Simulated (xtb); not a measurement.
# C5H5Cl2OW (WCpOCl2): a chain of runs

Aim: a geometry optimisation (GFN1-xTB), then vibrational wavenumbers, then the harmonic vibrations of C5H5Cl2OW (WCpOCl2). 

Program for the calculation: xtb 6.7.1 later snapshot.

### 1 The system as given

The species is C5H5Cl2OW (14 atoms), meant as a doublet with charge 0. SMILES: `[O]=[W+]1234([Cl])([Cl])<-[cH]5[cH]->1[cH]->2[cH-]->3[cH]->45`. The shape comes from GFN2-xTB, which is rough for such elements, and wasn't checked as a minimum. This is one conformer, not always the lowest. The run starts from this shape.

Some bond lengths: W1–C2 2.421 Å, W1–C3 2.421 Å, C2–C3 1.396 Å, W1–C4 2.278 Å, C3–C4 1.433 Å, W1–C5 2.220 Å, C4–C5 1.439 Å, W1–C6 2.278 Å, C2–C6 1.433 Å, C5–C6 1.439 Å, W1–O12 1.669 Å, W1–Cl13 2.298 Å, W1–Cl14 2.298 Å, C2–H7 1.083 Å, C3–H8 1.083 Å, C4–H9 1.085 Å. Some angles: W1–C2–C3 73.3°, W1–C2–C6 66.9°, C3–C2–C6 109.0°, C2–W1–C3 33.5°, C2–W1–C4 58.6°, C2–W1–C5 59.5°, C2–W1–C6 35.4°, C2–W1–O12 154.0°, C2–W1–Cl13 105.9°, C2–W1–Cl14 83.1°.

### 2 A structure relaxation at GFN1-xTB (run 1)

File coord:

```
$coord
      0.487341470280     -0.149704103593     -2.357074292507  w
     -2.013729952924     -0.916630554011      1.395827304694  c
     -1.506584152858      1.671330476403      1.336622185209  c
      1.175598622130      2.042113639316      1.284541333214  c
      2.320243530338     -0.420804213432      1.407638092972  c
      0.330172948495     -2.273642884105      1.383241728704  c
     -3.863167116572     -1.768915933478      1.602657829034  h
     -2.895759621593      3.167010909522      1.488423884800  h
      2.124600184656      3.818550682770      1.664281797958  h
      4.290169631693     -0.797086479367      1.851137917161  h
      0.542672651209     -4.257723034133      1.851251300728  h
      2.921743355806     -0.666676479507     -4.294742768914  o
     -1.391216372949      3.204862123798     -4.374697081247  cl
     -2.522085177709     -2.652703047443     -4.239109231806  cl
$end
```

Run with:

```sh
xtb coord -o vtight --gfn 1 --uhf 1 > out.txt 2> xtb.err
```

Output:

```text
* xtb version 6.7.1
[...]
          :  # basis functions                  64          :
[...]
          :  # electrons                        51          :
[...]
          :  Hamiltonian                  GFN1-xTB          :
[...]
          :  net charge                          0          :
          :  unpaired electrons                  1          :
[...]
   *** convergence criteria satisfied after 11 iterations ***
[...]
   *** GEOMETRY OPTIMIZATION CONVERGED AFTER 10 ITERATIONS ***
[...]
   *** convergence criteria satisfied after 3 iterations ***
[...]
         ::                     SUMMARY                     ::
         :::::::::::::::::::::::::::::::::::::::::::::::::::::
         :: total energy             -28.833832022022 Eh    ::
         :: gradient norm              0.000080838060 Eh/a0 ::
         :: HOMO-LUMO gap              2.213243265529 eV    ::
         ::.................................................::
         :: SCC energy               -29.108178755738 Eh    ::
         :: -> electrostatic           0.099361695764 Eh    ::
         :: repulsion energy           0.282784843603 Eh    ::
         :: dispersion energy         -0.008438109887 Eh    ::
         :: halogen bond corr.         0.000000000000 Eh    ::
         :: add. restraining           0.000000000000 Eh    ::
         :: total charge              -0.000000000000 e     ::
         :::::::::::::::::::::::::::::::::::::::::::::::::::::
[...]
        26        1.0000           -0.3639634              -9.9039 (HOMO)
        27                         -0.2826282              -7.6907 (LUMO)
[...]
          | TOTAL ENERGY              -28.833832022022 Eh   |
          | GRADIENT NORM               0.000080838060 Eh/α |
          | HOMO-LUMO GAP               2.213243265529 eV   |
           -------------------------------------------------
[...]
```

Standard error:

```text
normal termination of xtb
```

Run time: 0.31 s. Hardware: 1 thread of Arm Neoverse N1, shared host.

Steps, from the record of the run:

| step | energy from the first frame kept (eV) |
| --- | --- |
| 0 | 0.0000 |
| 1 | -0.0687 |
| 2 | -0.0908 |
| 3 | -0.0963 |
| 4 | -0.0973 |
| 5 | -0.0975 |
| 6 | -0.0978 |
| 7 | -0.0978 |
| 8 | -0.0978 |
| 9 | -0.0978 |

After the run. Some bond lengths: W1–C2 2.496 Å, W1–C3 2.496 Å, C2–C3 1.385 Å, W1–C4 2.285 Å, C3–C4 1.429 Å, W1–C5 2.211 Å, C4–C5 1.427 Å, W1–C6 2.285 Å, C2–C6 1.429 Å, C5–C6 1.427 Å, W1–O12 1.689 Å, W1–Cl13 2.309 Å, W1–Cl14 2.310 Å, C2–H7 1.083 Å, C3–H8 1.083 Å, C4–H9 1.083 Å. Some angles: W1–C2–C3 73.9°, W1–C2–C6 64.7°, C3–C2–C6 108.8°, C2–W1–C3 32.2°, C2–W1–C4 57.0°, C2–W1–C5 58.0°, C2–W1–C6 34.4°, C2–W1–O12 151.2°, C2–W1–Cl13 104.3°, C2–W1–Cl14 81.6°.

### 3 Vibrational wavenumbers at GFN1-xTB (run 2)

File struc.tmol:

```
$coord
      0.536304274169     -0.160664515116     -2.393621595757  w
     -2.045647427169     -0.899169484619      1.484757816118  c
     -1.543698373946      1.669100599576      1.424853497968  c
      1.128412160798      2.031720145630      1.279325689110  c
      2.266348541264     -0.409900493693      1.401439791284  c
      0.292302836957     -2.246770978613      1.379122125752  c
     -3.893629501701     -1.763700289374      1.635520166341  h
     -2.929113287692      3.171338382347      1.520303564523  h
      2.096197601002      3.819401059526      1.520190180955  h
      4.265149657803     -0.795102266936      1.633271392253  h
      0.518276286940     -4.254416013415      1.708917129022  h
      3.125947160833     -0.707456769276     -4.176634886125  o
     -1.316458807459      3.311102526524     -4.279851727052  cl
     -2.500353327276     -2.765519697084     -4.137630938913  cl
$end
```

Run with:

```sh
xtb struc.tmol --gfn 1 --hess --uhf 1 > struc.out
```

Output:

```text
* xtb version 6.7.1
[...]
          :  # basis functions                  64          :
[...]
          :  # electrons                        51          :
[...]
          :  Hamiltonian                  GFN1-xTB          :
[...]
          :  net charge                          0          :
          :  unpaired electrons                  1          :
[...]
   *** convergence criteria satisfied after 11 iterations ***
[...]
         ::                     SUMMARY                     ::
         :::::::::::::::::::::::::::::::::::::::::::::::::::::
         :: total energy             -28.833832021225 Eh    ::
         :: gradient norm              0.000083378447 Eh/a0 ::
         :: HOMO-LUMO gap              2.213254730679 eV    ::
         ::.................................................::
         :: SCC energy               -29.108180352642 Eh    ::
         :: -> electrostatic           0.099362003498 Eh    ::
         :: repulsion energy           0.282786443450 Eh    ::
         :: dispersion energy         -0.008438112033 Eh    ::
         :: halogen bond corr.         0.000000000000 Eh    ::
         :: add. restraining           0.000000000000 Eh    ::
         :: total charge              -0.000000000000 e     ::
         :::::::::::::::::::::::::::::::::::::::::::::::::::::
[...]
        26        1.0000           -0.3639632              -9.9039 (HOMO)
        27                         -0.2826276              -7.6907 (LUMO)
[...]
          | TOTAL ENERGY              -28.833832021227 Eh   |
          | TOTAL ENTHALPY            -28.737259039495 Eh   |
          | TOTAL FREE ENERGY         -28.785424478649 Eh   |
          | GRADIENT NORM               0.000083447711 Eh/α |
[...]
```

Standard error:

```text
normal termination of xtb
```

Wall time 2.2 s (1 thread of Arm Neoverse N1, shared host).

### 4 Vibrational wavenumbers at GFN1-xTB (run 3)

File detailed.inp:

```
$thermo
   temp=273.15,323.15,373.15,423.15
   sthr=1
$end
```

struc.tmol is that of step 3.

Run with:

```sh
xtb struc.tmol -I detailed.inp -u 1 --hess --gfn 1 > struc.out 2> xtb.err
```

Output:

```text
* xtb version 6.7.1
[...]
          :  # basis functions                  64          :
[...]
          :  # electrons                        51          :
[...]
          :  Hamiltonian                  GFN1-xTB          :
[...]
          :  net charge                          0          :
          :  unpaired electrons                  1          :
[...]
   *** convergence criteria satisfied after 11 iterations ***
[...]
         ::                     SUMMARY                     ::
         :::::::::::::::::::::::::::::::::::::::::::::::::::::
         :: total energy             -28.833832021225 Eh    ::
         :: gradient norm              0.000083378447 Eh/a0 ::
         :: HOMO-LUMO gap              2.213254730679 eV    ::
         ::.................................................::
         :: SCC energy               -29.108180352642 Eh    ::
         :: -> electrostatic           0.099362003498 Eh    ::
         :: repulsion energy           0.282786443450 Eh    ::
         :: dispersion energy         -0.008438112033 Eh    ::
         :: halogen bond corr.         0.000000000000 Eh    ::
         :: add. restraining           0.000000000000 Eh    ::
         :: total charge              -0.000000000000 e     ::
         :::::::::::::::::::::::::::::::::::::::::::::::::::::
[...]
        26        1.0000           -0.3639632              -9.9039 (HOMO)
        27                         -0.2826276              -7.6907 (LUMO)
[...]
          | TOTAL ENERGY              -28.833832021227 Eh   |
          | TOTAL ENTHALPY            -28.728878319249 Eh   |
          | TOTAL FREE ENERGY         -28.807261723620 Eh   |
          | GRADIENT NORM               0.000083447711 Eh/α |
[...]
```

Standard error:

```text
normal termination of xtb
```

Run time: 2.2 s. Hardware: 1 thread of Arm Neoverse N1, shared host.

### 5 Results

| quantity | value |
| --- | --- |
| run 1, GFN1-xTB: total energy at the end | -28.83383 Eh |
| run 1, GFN1-xTB: dipole moment | 6.88 D |
| run 1, GFN1-xTB: HOMO energy (partly filled) | -9.90 eV |
| run 1, GFN1-xTB: LUMO energy | -7.69 eV |
| run 1, GFN1-xTB: dispersion energy | -22.15 kJ/mol |
| run 2, GFN1-xTB: lowest harmonic wavenumber | 70 cm⁻¹ |
| run 2, GFN1-xTB: highest harmonic wavenumber | 3128 cm⁻¹ |
| run 2, GFN1-xTB: zero-point energy | 224.5 kJ/mol |

What this shows: The optimisation (run 1, GFN1-xTB) took 10 steps and changed the energy by -0.098 eV. All 36 modes (run 2, GFN1-xTB) are real, so the shape is a minimum at this level. Mulliken charges (run 2, GFN1-xTB) run from -0.61 on O12 to +1.41 on W1. All 36 modes (run 3, GFN1-xTB) are real, so the shape is a minimum at this level. Mulliken charges (run 3, GFN1-xTB) run from -0.61 on O12 to +1.41 on W1.
